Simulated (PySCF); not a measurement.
**C₆H₅N₃: runs on many settings**

Which settings matter for C₆H₅N₃ (`Cc1cnncc1C#N`), and how do bad ones show?

Computed with PySCF 2.14.0, with density-fitted response routines of our own, on a single molecule, in the gas phase or a continuum. Atoms are numbered from 0 throughout.

## (1) The molecule as given

14 atoms, charge 0, multiplicity 1; geometry from: GFN2-xTB.

Bonds of the start (Å): C0–C1 1.49, C1–C2 1.40, C2–N3 1.32, N3–N4 1.30, N4–C5 1.31, C5–C6 1.41, C6–C7 1.41, C7–N8 1.15, C6–C1 1.40, C0–H9 1.09, C0–H10 1.09, C0–H11 1.09, C2–H12 1.08, C5–H13 1.08.

## (2) NMR shieldings: PBE0/pcSseg-1

The job: settings as JSON, then the geometry in Å.

```
{"job": {"kind": "nmr", "xc": "PBE0", "basis": "pcSseg-1", "pop": true}, "charge": 0, "multiplicity": 1}
C      1.825691     0.211061     0.029278
C      0.414395    -0.264599     0.019788
C      0.088545    -1.626718     0.036023
N     -1.144019    -2.085750     0.014090
N     -2.155642    -1.269053    -0.018879
C     -1.962017     0.029051    -0.034451
C     -0.678289     0.603086    -0.020056
C     -0.531200     2.009145    -0.046424
N     -0.435902     3.150947    -0.070169
H      2.250446     0.116412    -0.971104
H      2.426974    -0.396086     0.703317
H      1.885555     1.255904     0.326888
H      0.863914    -2.379792     0.068378
H     -2.849129     0.645918    -0.058843
```

Method: GIAO PBE0/pcSseg-1 NMR shielding, non-relativistic, gas phase.

On the command line:

```bash
> OMP_NUM_THREADS=1 python probes_run.py task.json out
```

One launch serves the whole session: the jobs run in the order shown.

The log of the run:

```text
coarse grid: 12808 points
cycle   1  E = -395.2292869674  dE =  1.710e+00  |g| = 4.816e-01  |ddm| = 3.974e+00
cycle   2  E = -395.0743330988  dE =  1.550e-01  |g| = 9.673e-01  |ddm| = 1.705e+00
cycle   3  E = -395.2817314681  dE = -2.074e-01  |g| = 1.308e-01  |ddm| = 1.075e+00
cycle   4  E = -395.2851158542  dE = -3.384e-03  |g| = 4.347e-02  |ddm| = 1.160e-01
cycle   5  E = -395.2855487977  dE = -4.329e-04  |g| = 1.031e-02  |ddm| = 5.420e-02
cycle   6  E = -395.2855671594  dE = -1.836e-05  |g| = 6.258e-03  |ddm| = 1.910e-02
cycle   7  E = -395.2855762132  dE = -9.054e-06  |g| = 1.199e-03  |ddm| = 7.268e-03
final grid: 127088 points
cycle   8  E = -395.3340681352  dE = -3.572e-05  |g| = 6.569e-03  |ddm| = 5.069e-02
cycle   9  E = -395.3340620223  dE =  6.113e-06  |g| = 8.493e-03  |ddm| = 1.864e-02
cycle  10  E = -395.3340775110  dE = -1.549e-05  |g| = 2.258e-03  |ddm| = 1.146e-02
cycle  11  E = -395.3340787575  dE = -1.246e-06  |g| = 4.627e-04  |ddm| = 2.890e-03
cycle  12  E = -395.3340787983  dE = -4.082e-08  |g| = 2.152e-04  |ddm| = 5.632e-04
cycle  13  E = -395.3340788069  dE = -8.518e-09  |g| = 7.651e-05  |ddm| = 2.142e-04
cycle  14  E = -395.3340788081  dE = -1.266e-09  |g| = 1.933e-05  |ddm| = 7.188e-05
cycle  15  E = -395.3340788082  dE = -8.322e-11  |g| = 5.141e-06  |ddm| = 1.975e-05
converged SCF energy = -395.3340788082

GIAO shielding tensors (ppm)
atom      isotropic    diamagn.    paramagn.     s11        s22        s33       span
  0 C      167.664     246.407     -78.743    156.286    159.944    186.761     30.474
  1 C       42.368     261.878    -219.510    -69.925     11.008    186.022    255.947
  2 C       29.823     248.187    -218.364   -100.494     46.425    143.538    244.033
  3 N     -213.065     321.174    -534.239   -685.078   -206.540    252.422    937.499
  4 N     -187.350     320.627    -507.976   -621.587   -199.118    258.657    880.244
  5 C       31.430     243.535    -212.105    -91.456     39.416    146.331    237.786
  6 C       71.130     260.624    -189.494    -39.366     86.103    166.653    206.019
  7 C       66.035     260.281    -194.246    -50.492    -43.401    291.996    342.488
  8 N      -70.670     341.702    -412.371   -222.927   -209.900    220.818    443.745
  9 H       29.063      28.203       0.860     25.519     26.209     35.462      9.943
 10 H       29.238      28.567       0.672     24.402     27.626     35.687     11.285
 11 H       28.807      29.916      -1.109     23.355     29.460     33.605     10.249
 12 H       21.984      30.510      -8.526     17.766     19.338     28.847     11.081
 13 H       22.182      28.514      -6.332     18.374     19.351     28.821     10.447
```

It took 87 s on 1 thread, shared host.

The references, computed at this level on geometries of the same kind, shield at (ppm): ¹H TMS 31.72, ¹³C TMS 186.9, ¹⁵N NH3 267.7. Their shielding less the atom's gives the shift. The references are single molecules in the gas phase, so shifts against H2O, NH3, PH3, H3PO4 or CFCl3 are not on the usual liquid scales and can be off by tens of ppm. Atoms listed in one row are averaged.

```
       atoms                                         environment  σ (ppm)  δ (ppm)  δ scaled to CDCl3
          C2                 aromatic CH next to a ring nitrogen     29.8    157.1              151.4
          C5                 aromatic CH next to a ring nitrogen     31.4    155.5              149.8
          C1                         substituted aromatic carbon     42.4    144.6              139.2
          C7                                      nitrile carbon     66.0    120.9              116.1
          C6                         substituted aromatic carbon     71.1    115.8              111.1
          C0                   methyl carbon on an aromatic ring    167.7     19.3               16.9
         H12  hydrogen on an aromatic CH next to a ring nitrogen    21.98     9.73               9.28
         H13  hydrogen on an aromatic CH next to a ring nitrogen    22.18     9.54               9.09
H9, H10, H11     hydrogen on a methyl carbon on an aromatic ring    29.04     2.68               2.63
          N3                         pyridine-type ring nitrogen   -213.1    480.8                  –
          N4                         pyridine-type ring nitrogen   -187.3    455.1                  –
          N8                                    nitrile nitrogen    -70.7    338.4                  –
```

The scaled column applies a straight-line fit of computed shieldings to shifts measured in CDCl3 (root-mean-square error 0.16 ppm for H, 1.9 ppm for C).

The run also stored atomic charges by several schemes (e):

```
atoms  Mulliken    IAO  Hirshfeld  ESP fit
   C0     -0.09  -0.44      -0.11    -0.64
   C1     -0.29   0.04       0.04     0.23
   C2      0.18  -0.04       0.02     0.27
   N3     -0.21  -0.13      -0.09    -0.30
   N4     -0.22  -0.15      -0.10    -0.35
   C5      0.27  -0.01       0.03     0.43
   C6     -0.20  -0.07       0.01    -0.26
   C7      0.10   0.13       0.09     0.37
   N8     -0.22  -0.21      -0.19    -0.42
```

Mayer bond orders: C0–C1 1.11, C1–C2 1.32, C2–N3 1.53, N3–N4 1.30, N4–C5 1.53, C5–C6 1.29, C6–C7 1.03, C7–N8 3.00, C6–C1 1.35.

Ring of atoms C1, C2, N3, N4, C5, C6: NICS(0) -5.8, NICS(1) -11.2, NICS(1)zz -26.6 ppm (means of both faces).

Orbitals, density, ELF and potential are computed afterwards from the orbital file.

Frontier orbitals at PBE0/pcSseg-1, with the share of their density that lies nearest to each atom:

```
orbital  energy (eV)                                        lies on
   HOMO        -7.24  N3, N4 about 39 % each; C2, C5 about 7 % each
   LUMO        -2.54                      N3 22 %; C6 19 %; C1 15 %
```

ELF in a plane through or near 11 of the atoms.

Ten even steps from '0' (0.00) to '9' (1.00):
```
0000000000000000000000000000
0000000000000000000000000000
0000000000000000000000000000
0000000000000000121000000000
0000000003998105898300000000
0000000008999716998100000000
0000000004999657356378730000
0000001100155438777399960000
0000026763147971036188620000
0000026774774352245631000000
0000002423586774392599960000
0000002599810353353899990000
0000004899800577830179940000
0000001585014715362000000000
0000000000025778863100000000
0000000000146822763100000000
0000000000047999862000000000
0000000000002677520000000000
0000000000000000000000000000
0000000000000000000000000000
```
The map spans 10.9 Å across and 11.5 Å up, centred on the molecule. Atoms in the plane (x, y in Å): C0 (-1.8, -0.2), C1 (-0.4, 0.3), C2 (-0.1, 1.6), N3 (1.2, 2.1), N4 (2.2, 1.2), C5 (2.0, -0.1), C6 (0.7, -0.6), C7 (0.5, -2.0), N8 (0.4, -3.2), H12 (-0.8, 2.4), H13 (2.8, -0.7).

log10 of the density (e/Å³) in the same plane.

Ten even steps from '0' (-4.0) to '9' (1.8):
```
0000000000000000000000000000
0000000000000000000000000000
0000000000000000000000000000
0000000001122222332210000000
0000000013444445554432100000
0000000124566656776543320000
0000011234577777897655431000
0000123344567987777876542100
0001234555567776567876532100
0001345667778976667765432100
0001245679766778777776542100
0001234567655677766666542100
0000124566545677765454431000
0000013344445679764333210000
0000001123345677764321000000
0000000012345788754321000000
0000000001244566543210000000
0000000000123444432100000000
0000000000011222210000000000
0000000000000000000000000000
```
The map spans 10.9 Å across and 11.5 Å up, centred on the molecule. Atoms in the plane (x, y in Å): C0 (-1.8, -0.2), C1 (-0.4, 0.3), C2 (-0.1, 1.6), N3 (1.2, 2.1), N4 (2.2, 1.2), C5 (2.0, -0.1), C6 (0.7, -0.6), C7 (0.5, -2.0), N8 (0.4, -3.2), H12 (-0.8, 2.4), H13 (2.8, -0.7).

On the surface of density 0.002 e/bohr³ the electrostatic potential runs from -1.68 V near N4 to 1.49 V near H12.

## (3) Ultraviolet spectrum: B97-2/def2-SVPD

Same as in step 2 but for these lines:

```diff
@@ -1,2 +1,2 @@
-{"job": {"kind": "nmr", "xc": "PBE0", "basis": "pcSseg-1", "pop": true}, "charge": 0, "multiplicity": 1}
+{"job": {"kind": "uv", "xc": "B97-2", "basis": "def2-SVPD", "nstates": 6, "ntriplets": 0, "tda": false, "scf": {"max_cycle": 81}}, "charge": 2, "multiplicity": 3}
 C      1.825691     0.211061     0.029278
```

With the program's defaults for keys left out, this is: B97-2/def2-SVPD.

The log of the run:

```text
NotImplementedError: this response code serves closed shells only; the SCF ended at -394.51128902 Eh with <S^2> = 2.0169
```

Run time: 3 min. Hardware: 1 thread, shared host.

Diagnosis: The input makes an open shell, and this response code serves closed shells alone. Cure: restore the closed-shell charge and spin, or use an unrestricted response code.

## (4) Spin-spin couplings: OPBE/6-31G-J in chloroform

Same as in step 3 but for these lines:

```diff
@@ -1,2 +1,2 @@
-{"job": {"kind": "uv", "xc": "B97-2", "basis": "def2-SVPD", "nstates": 6, "ntriplets": 0, "tda": false, "scf": {"max_cycle": 81}}, "charge": 2, "multiplicity": 3}
+{"job": {"kind": "j", "xc": "OPBE", "basis": "6-31G-J", "solvent": "chloroform"}, "charge": 0, "multiplicity": 1}
 C      1.825691     0.211061     0.029278
```

Method: OPBE/6-31G-J indirect spin-spin coupling, non-relativistic, IEF-PCM chloroform.

The log of the run:

```text
coarse grid: 12808 points
cycle   1  E = -395.7042533837  dE =  1.493e+00  |g| = 4.524e-01  |ddm| = 4.610e+00
cycle   2  E = -395.5037984181  dE =  2.005e-01  |g| = 1.038e+00  |ddm| = 2.102e+00
cycle   3  E = -395.7416351041  dE = -2.378e-01  |g| = 2.383e-01  |ddm| = 1.378e+00
cycle   4  E = -395.7542441267  dE = -1.261e-02  |g| = 5.874e-02  |ddm| = 2.665e-01
cycle   5  E = -395.7549685298  dE = -7.244e-04  |g| = 2.225e-02  |ddm| = 9.899e-02
cycle   6  E = -395.7550749984  dE = -1.065e-04  |g| = 9.979e-03  |ddm| = 3.788e-02
cycle   7  E = -395.7551002418  dE = -2.524e-05  |g| = 2.109e-03  |ddm| = 1.435e-02
cycle   8  E = -395.7551011044  dE = -8.626e-07  |g| = 1.071e-03  |ddm| = 3.639e-03
final grid: 127088 points
cycle   9  E = -395.6234952236  dE = -4.609e-04  |g| = 1.111e-02  |ddm| = 8.199e-02
cycle  10  E = -395.6234826023  dE =  1.262e-05  |g| = 1.158e-02  |ddm| = 2.359e-02
cycle  11  E = -395.6235001235  dE = -1.752e-05  |g| = 7.650e-03  |ddm| = 1.744e-02
cycle  12  E = -395.6235116518  dE = -1.153e-05  |g| = 2.577e-03  |ddm| = 9.180e-03
cycle  13  E = -395.6235130801  dE = -1.428e-06  |g| = 9.070e-04  |ddm| = 3.268e-03
cycle  14  E = -395.6235132596  dE = -1.795e-07  |g| = 2.034e-04  |ddm| = 1.010e-03
cycle  15  E = -395.6235132688  dE = -9.212e-09  |g| = 4.363e-05  |ddm| = 2.532e-04
cycle  16  E = -395.6235132692  dE = -3.525e-10  |g| = 2.573e-05  |ddm| = 9.043e-05
converged SCF energy = -395.6235132692

Indirect spin-spin couplings (Hz)
  i      j    bonds     total        FC       PSO       DSO        SD
  0 C    9 H    1    111.559   109.678     1.100     0.781         -
  0 C   10 H    1    114.567   112.725     1.071     0.771         -
  0 C   11 H    1    115.156   113.314     1.030     0.812         -
  0 C   12 H    3      2.804     2.767    -0.011     0.047         -
  0 C   13 H    4      0.919     1.079     0.171    -0.332         -
  1 C    9 H    2     -7.120    -7.165     0.021     0.024         -
  1 C   10 H    2     -6.096    -5.856    -0.233    -0.007         -
  1 C   11 H    2     -5.559    -5.214    -0.349     0.005         -
  1 C   12 H    2      6.815     7.829    -0.827    -0.186         -
  1 C   13 H    3      3.804     4.091     0.158    -0.445         -
  2 C    9 H    3      1.751     1.886    -0.102    -0.033         -
  2 C   10 H    3      4.100     4.200    -0.238     0.138         -
  2 C   11 H    3      8.121     8.378     0.106    -0.363         -
  2 C   12 H    1    175.113   174.400    -0.413     1.126         -
  2 C   13 H    4     -1.817    -1.634     0.286    -0.470         -
  3 N    9 H    4      0.484     0.387     0.003     0.094         -
  3 N   10 H    4      0.287     0.221    -0.021     0.087         -
  3 N   11 H    4      0.242     0.147    -0.036     0.132         -
  3 N   12 H    2    -14.383   -16.034     1.560     0.092         -
  3 N   13 H    3     -3.939    -4.358     0.173     0.247         -
  4 N    9 H    5     -0.540    -0.657     0.016     0.102         -
  4 N   12 H    3     -4.112    -4.639     0.281     0.246         -
  4 N   13 H    2    -14.208   -15.631     1.325     0.098         -
  5 C    9 H    4     -1.648    -1.474     0.069    -0.243         -
  5 C   11 H    4      0.177     0.321     0.079    -0.222         -
  5 C   12 H    4     -1.957    -1.832     0.347    -0.472         -
  5 C   13 H    1    179.739   179.064    -0.442     1.116         -
  6 C    9 H    3      2.540     2.697    -0.019    -0.138         -
  6 C   10 H    3      6.601     6.820     0.086    -0.305         -
  6 C   11 H    3      6.705     6.841    -0.328     0.191         -
  6 C   12 H    3      5.609     5.831     0.215    -0.437         -
  6 C   13 H    2      4.869     5.827    -0.785    -0.172         -
  7 C    9 H    4     -1.589    -1.575    -0.004    -0.010         -
  7 C   10 H    4     -0.927    -0.818     0.080    -0.189         -
  7 C   11 H    4     -0.348    -0.647    -0.207     0.507         -
  7 C   12 H    4      1.501     1.674     0.117    -0.289         -
  7 C   13 H    3      3.535     3.384    -0.047     0.198         -
  8 N   13 H    4      0.246     0.103     0.100     0.043         -
  9 H   10 H    2    -21.775   -20.646     1.189    -2.318         -
  9 H   11 H    2    -19.000   -17.831     1.064    -2.233         -
  9 H   12 H    4     -1.300    -1.328    -0.049     0.077         -
  9 H   13 H    5     -0.262     0.431     0.473    -1.167         -
 10 H   11 H    2    -15.060   -13.663     0.994    -2.391         -
 10 H   13 H    5     -0.242     0.531     0.542    -1.315         -
 11 H   12 H    4     -1.280    -0.434     0.636    -1.482         -
 11 H   13 H    5     -0.435     0.127     0.440    -1.003         -
 12 H   13 H    5      0.177     1.456     0.716    -1.995         -
```

Wall time 30 s (1 thread, shared host).

A choice of the couplings up to four bonds, sorted by the number of bonds, with means over like pairs; isotopes 13C, 1H, 15N:

```
  pair  bonds  J (Hz)  Fermi contact (Hz)  dihedral (°)
C5–H13      1   179.7               179.1             –
C2–H12      1   175.1               174.4             –
 C0–H9      1   113.8               111.9             –
H9–H10      2   -18.6               -17.4             –
N3–H12      2   -14.4               -16.0             –
N4–H13      2   -14.2               -15.6             –
C1–H12      2     6.8                 7.8             –
 C1–H9      2    -6.3                -6.1             –
C6–H13      2     4.9                 5.8             –
C6–H12      3     5.6                 5.8          -180
 C6–H9      3     5.3                 5.5             –
 C2–H9      3     4.7                 4.8             –
N4–H12      3    -4.1                -4.6           180
N3–H13      3    -3.9                -4.4          -180
C1–H13      3     3.8                 4.1           180
C7–H13      3     3.5                 3.4             0
C0–H12      3     2.8                 2.8             1
C5–H12      4    -2.0                -1.8             –
C2–H13      4    -1.8                -1.6             –
C7–H12      4     1.5                 1.7             –
```

The spin-dipole term was not solved, so all couplings lack that part.

The response was solved for the nuclei of H alone, so couplings that need other nuclei can be missing.

Quadrupole couplings from the field gradients of the same density:

```
atom  isotope  eQq/h (MHz)     η
  N3      14N       -5.721  0.01
  N4      14N       -5.418  0.10
  N8      14N       -3.017  0.02
```

Joined with the shifts from before (PBE0/pcSseg-1, unscaled), the couplings predict the line list below for 300 MHz.

¹H NMR δ 9.73 (s, 1H), 9.54 (s, 1H), 2.68 (s, 3H).

(Part 1 of 2 ends here.)
